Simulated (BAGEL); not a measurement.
**GaH3 (SMILES [GaH3]) at NEVPT2(6,7)/6-31G(d) (density fitting with cc-pvqz-jkfit, spherical functions)**

Aim: the vertical singlet–triplet gap of GaH3 at NEVPT2(6,7)/6-31G* (density fitting with cc-pvqz-jkfit, spherical functions), from 2 runs. 

Program for the calculation: BAGEL 1.2.2.

4 further runs of the same task are left out: 4 set aside as unsound or not needed. Runs told in other sessions of the task aren't counted.

**1. The molecule**

The species is GaH3 (4 atoms), meant as a singlet with charge 0. SMILES: `[GaH3]`. Geometry: relaxed at PBE0-D4/def2-TZVP.

Bond lengths: Ga1–H2 1.568 Å, Ga1–H3 1.568 Å, Ga1–H4 1.568 Å. Angles: H2–Ga1–H3 120.0°, H2–Ga1–H4 120.0°, H3–Ga1–H4 120.0°.

**2. A single-point energy at NEVPT2(6,7)/6-31G(d) (density fitting with cc-pvqz-jkfit, spherical functions)**

The input, calc.json:

```json
{ "bagel" : [

{
  "title" : "molecule",
  "basis" : "6-31gs.json",
  "df_basis" : "cc-pvqz-jkfit",
  "angstrom" : true,
  "geometry" : [
    { "atom" : "Ga", "xyz" : [       0.013400,      -0.014900,      -0.004600 ] },
    { "atom" : "H", "xyz" : [       1.252400,       0.343800,       0.887700 ] },
    { "atom" : "H", "xyz" : [      -0.552100,      -1.477800,      -0.009700 ] },
    { "atom" : "H", "xyz" : [      -0.658400,       1.088700,      -0.893700 ] }
  ]
},

{ "title" : "hf", "charge" : 0 },

{ "title" : "casscf", "nstate" : 1, "nact" : 7, "nclosed" : 14, "charge" : 0, "maxiter" : 200, "natocc" : true },

{ "title" : "nevpt2", "nstate" : 1, "nact" : 7, "nclosed" : 14, "charge" : 0, "maxiter" : 200, "natocc" : true, "ncore" : 9 },

{ "title" : "print", "file" : "orbitals.molden", "orbitals" : true }

]}
```

The basis set 6-31G* is read from a file made from the Basis Set Exchange's data (not shown).

Started as:

```console
$ BAGEL_NUM_THREADS=1 BAGEL calc.json > calc.out
```

What it wrote:

```text
* using 1 threads per process

  ===============================================================
  ===============================================================

  *** Geometry ***

  { "atom" : "Ga", "xyz" : [      0.025322,     -0.028157,     -0.008693 ] },
  { "atom" : "H", "xyz" : [      2.366693,      0.649688,      1.677510 ] },
  { "atom" : "H", "xyz" : [     -1.043318,     -2.792637,     -0.018330 ] },
  { "atom" : "H", "xyz" : [     -1.244196,      2.057345,     -1.688848 ] },

  Number of auxiliary basis functions:      371

  Since a DF basis is specified, we compute 2- and 3-index integrals:
    o Being stored without compression. Storage requirement is 0.004 GB

  Number of basis functions:       38
  Number of electrons      :       34

    * METHOD: MOLECULE                             0.11

  *** RHF ***

  === Nuclear Repulsion ===
    31.9625584112

      * DIIS with orbital gradients will be used.

  === RHF iteration (6-31gs.json) ===
      0      -1924.64823466          0.01078736           0.02
      1      -1924.66828590          0.00687741           0.01
      2      -1924.67176170          0.00109202           0.01
      3      -1924.67217461          0.00008481           0.01
      4      -1924.67217591          0.00001237           0.01
      5      -1924.67217594          0.00000113           0.01
      6      -1924.67217594          0.00000013           0.01
      7      -1924.67217594          0.00000001           0.01
      8      -1924.67217594          0.00000000           0.01
    * SCF iteration converged.

    * Permanent dipole moment:
           (    0.000951,    -0.000335,    -0.001023) a.u.

    * METHOD: HF                                   0.22

  ---------------------------
      CASSCF calculation
  ---------------------------

    * nstate   :      1
    * nclosed  :     14
    * nact     :      7
    * nvirt    :     17
  === CASSCF iteration (6-31gs.json) ===

    * Using the second-order algorithm

      0  0     -1924.67479520     4.67e-04      0.02

      1  0     -1924.69552453     2.73e-03      0.10

      2  0     -1924.71449017     7.41e-04      0.09

      3  0     -1924.71761001     2.54e-04      0.10

      4  0     -1924.71777157     6.23e-05      0.10

      5  0     -1924.71777340     1.44e-05      0.10

      6  0     -1924.71777344     3.79e-06      0.10

      7  0     -1924.71777344     1.17e-06      0.10

[... 75 lines of this table left out ...]

     46  0     -1924.71805315     2.73e-08      0.09

     47  0     -1924.71805315     1.69e-08      0.10

     48  0     -1924.71805315     1.18e-08      0.09

     49  0     -1924.71805315     9.21e-09      0.09

    * Second-order optimization converged. *

     guess   0:   closed 111....              open .......

  === FCI iteration ===

      0  0     -1924.67142372     7.02e-03      0.00
      1  0     -1924.71625351     1.71e-03      0.00
      2  0     -1924.71797016     3.76e-04      0.00
      3  0     -1924.71804762     8.74e-05      0.00
      4  0     -1924.71805277     2.48e-05      0.00
      5  0     -1924.71805314     6.17e-06      0.00
      6  0     -1924.71805315     1.28e-06      0.00
      7  0     -1924.71805315     2.54e-07      0.00
      8  0     -1924.71805315     5.24e-08      0.00
      9  0     -1924.71805315     1.25e-08      0.00
     10  0     -1924.71805315     3.28e-09      0.00
     11  0     -1924.71805315     7.13e-10      0.00
     12  0     -1924.71805315     1.89e-10      0.00
     13  0 *   -1924.71805315     4.80e-11      0.00

     * ci vector, state   0, <S^2> = -0.0000
       222....    -0.9818225652
       2.22...     0.0628668725
       22.2...     0.0590380406
       22...2.     0.0529589037

    * METHOD: CASSCF                               4.57

    * freezing 9 orbitals

  === DF-NEVPT2 calculation ===

    * 3-index integral transformation done
    * assembly done

      NEVPT2 correlation energy:   -0.2027080677      0.02

          (+0)     -0.1654126978
          (+0)'    -0.0042440105
          (+1)     -0.0092452608
          (+1)'    -0.0010874348
          (+2)     -0.0004530377
          (-1)     -0.0034448456
          (-1)'    -0.0081813926
          (-2)     -0.0106393879

      NEVPT2 total energy:       -1924.9207612222

    * METHOD: NEVPT2                               1.60

    * METHOD: PRINT                                0.00

  ===============================================================
```

Wall time 6.9 s (1 thread of Arm Neoverse V1, shared host); peak memory 0.2 GiB.

**3. The triplet at the same level**

The input, nevpt2.json:

```json
{ "bagel": [

{
  "title": "molecule",
  "basis": "6-31gs.json",
  "df_basis": "cc-pvqz-jkfit",
  "angstrom": true,
  "geometry": [
    { "atom": "Ga", "xyz": [    0.013400,   -0.014900,   -0.004600 ] },
    { "atom": "H", "xyz": [    1.252400,    0.343800,    0.887700 ] },
    { "atom": "H", "xyz": [   -0.552100,   -1.477800,   -0.009700 ] },
    { "atom": "H", "xyz": [   -0.658400,    1.088700,   -0.893700 ] }
  ]
},
{
  "title": "hf"
},
{
  "title": "casscf",
  "nstate": 1,
  "nact": 7,
  "nclosed": 14,
  "nspin": 2,
  "maxiter": 200,
  "natocc": true
},
{
  "title": "nevpt2",
  "nstate": 1,
  "nact": 7,
  "nclosed": 14,
  "nspin": 2,
  "maxiter": 200,
  "natocc": true,
  "ncore": 9
},
{
  "title": "print",
  "file": "orbitals.molden",
  "orbitals": true
}

]}
```

The basis set 6-31G* is read from a file made from the Basis Set Exchange's data (not shown).

Started as:

```console
$ BAGEL_NUM_THREADS=1 BAGEL nevpt2.json > nevpt2.out
```

What it wrote:

```text
* using 1 threads per process

  ===============================================================
  ===============================================================

  *** Geometry ***

  { "atom" : "Ga", "xyz" : [      0.025322,     -0.028157,     -0.008693 ] },
  { "atom" : "H", "xyz" : [      2.366693,      0.649688,      1.677510 ] },
  { "atom" : "H", "xyz" : [     -1.043318,     -2.792637,     -0.018330 ] },
  { "atom" : "H", "xyz" : [     -1.244196,      2.057345,     -1.688848 ] },

  Number of auxiliary basis functions:      371

  Since a DF basis is specified, we compute 2- and 3-index integrals:
    o Being stored without compression. Storage requirement is 0.004 GB

  Number of basis functions:       38
  Number of electrons      :       34

    * METHOD: MOLECULE                             0.11

  *** RHF ***

  === Nuclear Repulsion ===
    31.9625584112

      * DIIS with orbital gradients will be used.

  === RHF iteration (6-31gs.json) ===
      0      -1924.64823466          0.01078736           0.02
      1      -1924.66828590          0.00687741           0.02
      2      -1924.67176170          0.00109202           0.01
      3      -1924.67217461          0.00008481           0.01
      4      -1924.67217591          0.00001237           0.01
      5      -1924.67217594          0.00000113           0.01
      6      -1924.67217594          0.00000013           0.02
      7      -1924.67217594          0.00000001           0.01
      8      -1924.67217594          0.00000000           0.01
    * SCF iteration converged.

    * Permanent dipole moment:
           (    0.000951,    -0.000335,    -0.001023) a.u.

    * METHOD: HF                                   0.22

  ---------------------------
      CASSCF calculation
  ---------------------------

    * nstate   :      1
    * nclosed  :     14
    * nact     :      7
    * nvirt    :     17
  === CASSCF iteration (6-31gs.json) ===

    * Using the second-order algorithm

      0  0     -1924.45657484     1.21e-02      0.02

      1  0     -1924.49226748     2.89e-03      0.10

      2  0     -1924.52147434     1.78e-03      0.10

      3  0     -1924.52963985     5.68e-04      0.09

      4  0     -1924.53088378     2.37e-04      0.10

[... 59 lines of this table left out ...]

     35  0     -1924.53094079     1.09e-08      0.08

     36  0     -1924.53094079     8.43e-09      0.08

    * Second-order optimization converged. *

     guess   0:   closed 11.....              open ..11...

  === FCI iteration ===

      0  0     -1924.47795986     7.97e-03      0.00
      1  0     -1924.52488206     2.80e-03      0.00
      2  0     -1924.53015203     9.37e-04      0.00
      3  0     -1924.53078272     3.83e-04      0.00
      4  0     -1924.53091069     1.94e-04      0.00
      5  0     -1924.53093683     7.57e-05      0.00
      6  0     -1924.53094030     2.72e-05      0.00
      7  0     -1924.53094074     8.69e-06      0.00
      8  0     -1924.53094078     3.07e-06      0.00
      9  0     -1924.53094079     1.30e-06      0.00
[... 6 lines of this table left out ...]
     16  0     -1924.53094079     3.52e-09      0.00
     17  0     -1924.53094079     2.15e-09      0.00
     18  0     -1924.53094079     5.43e-10      0.00
     19  0     -1924.53094079     1.41e-10      0.00
    ** throwing out 1 trial vectors **
     20  0 *   -1924.53094079     4.60e-11      0.00

     * ci vector, state   0, <S^2> = 2.0000
       22aa...    -0.9664612556
       2.2aa..    -0.1038478785
       2.aa2..     0.0926296401
       a2ba..a    -0.0748574235
       a2baa..     0.0711646615
       a2aba..     0.0704296462
       ab2a.a.     0.0574431576
       2.aa.2.     0.0514767692

    * METHOD: CASSCF                               3.43

    * freezing 9 orbitals

  === DF-NEVPT2 calculation ===

    * 3-index integral transformation done
    * assembly done

      NEVPT2 correlation energy:   -0.2113280291      0.02

          (+0)     -0.1604018249
          (+0)'    -0.0046957273
          (+1)     -0.0145626050
          (+1)'    -0.0013231906
          (+2)     -0.0005788063
          (-1)     -0.0044642951
          (-1)'    -0.0156274775
          (-2)     -0.0096741024

      NEVPT2 total energy:       -1924.7422688160

    * METHOD: NEVPT2                               1.48

    * METHOD: PRINT                                0.00

  ===============================================================
```

It took 5.4 s on 1 thread of Arm Neoverse V1, shared host; peak memory 0.2 GiB.

**4. Summary of results**

Level: NEVPT2(6,7)/6-31G* (density fitting with cc-pvqz-jkfit, spherical functions), 9 core orbitals frozen.

```
                                        quantity           value
                           singlet: total energy  -1924.92076 Eh
                           triplet: total energy  -1924.74227 Eh
vertical energy of the triplet above the singlet        4.857 eV
```

In words: At this shape the triplet lies 4.86 eV (112 kcal/mol) above the singlet.
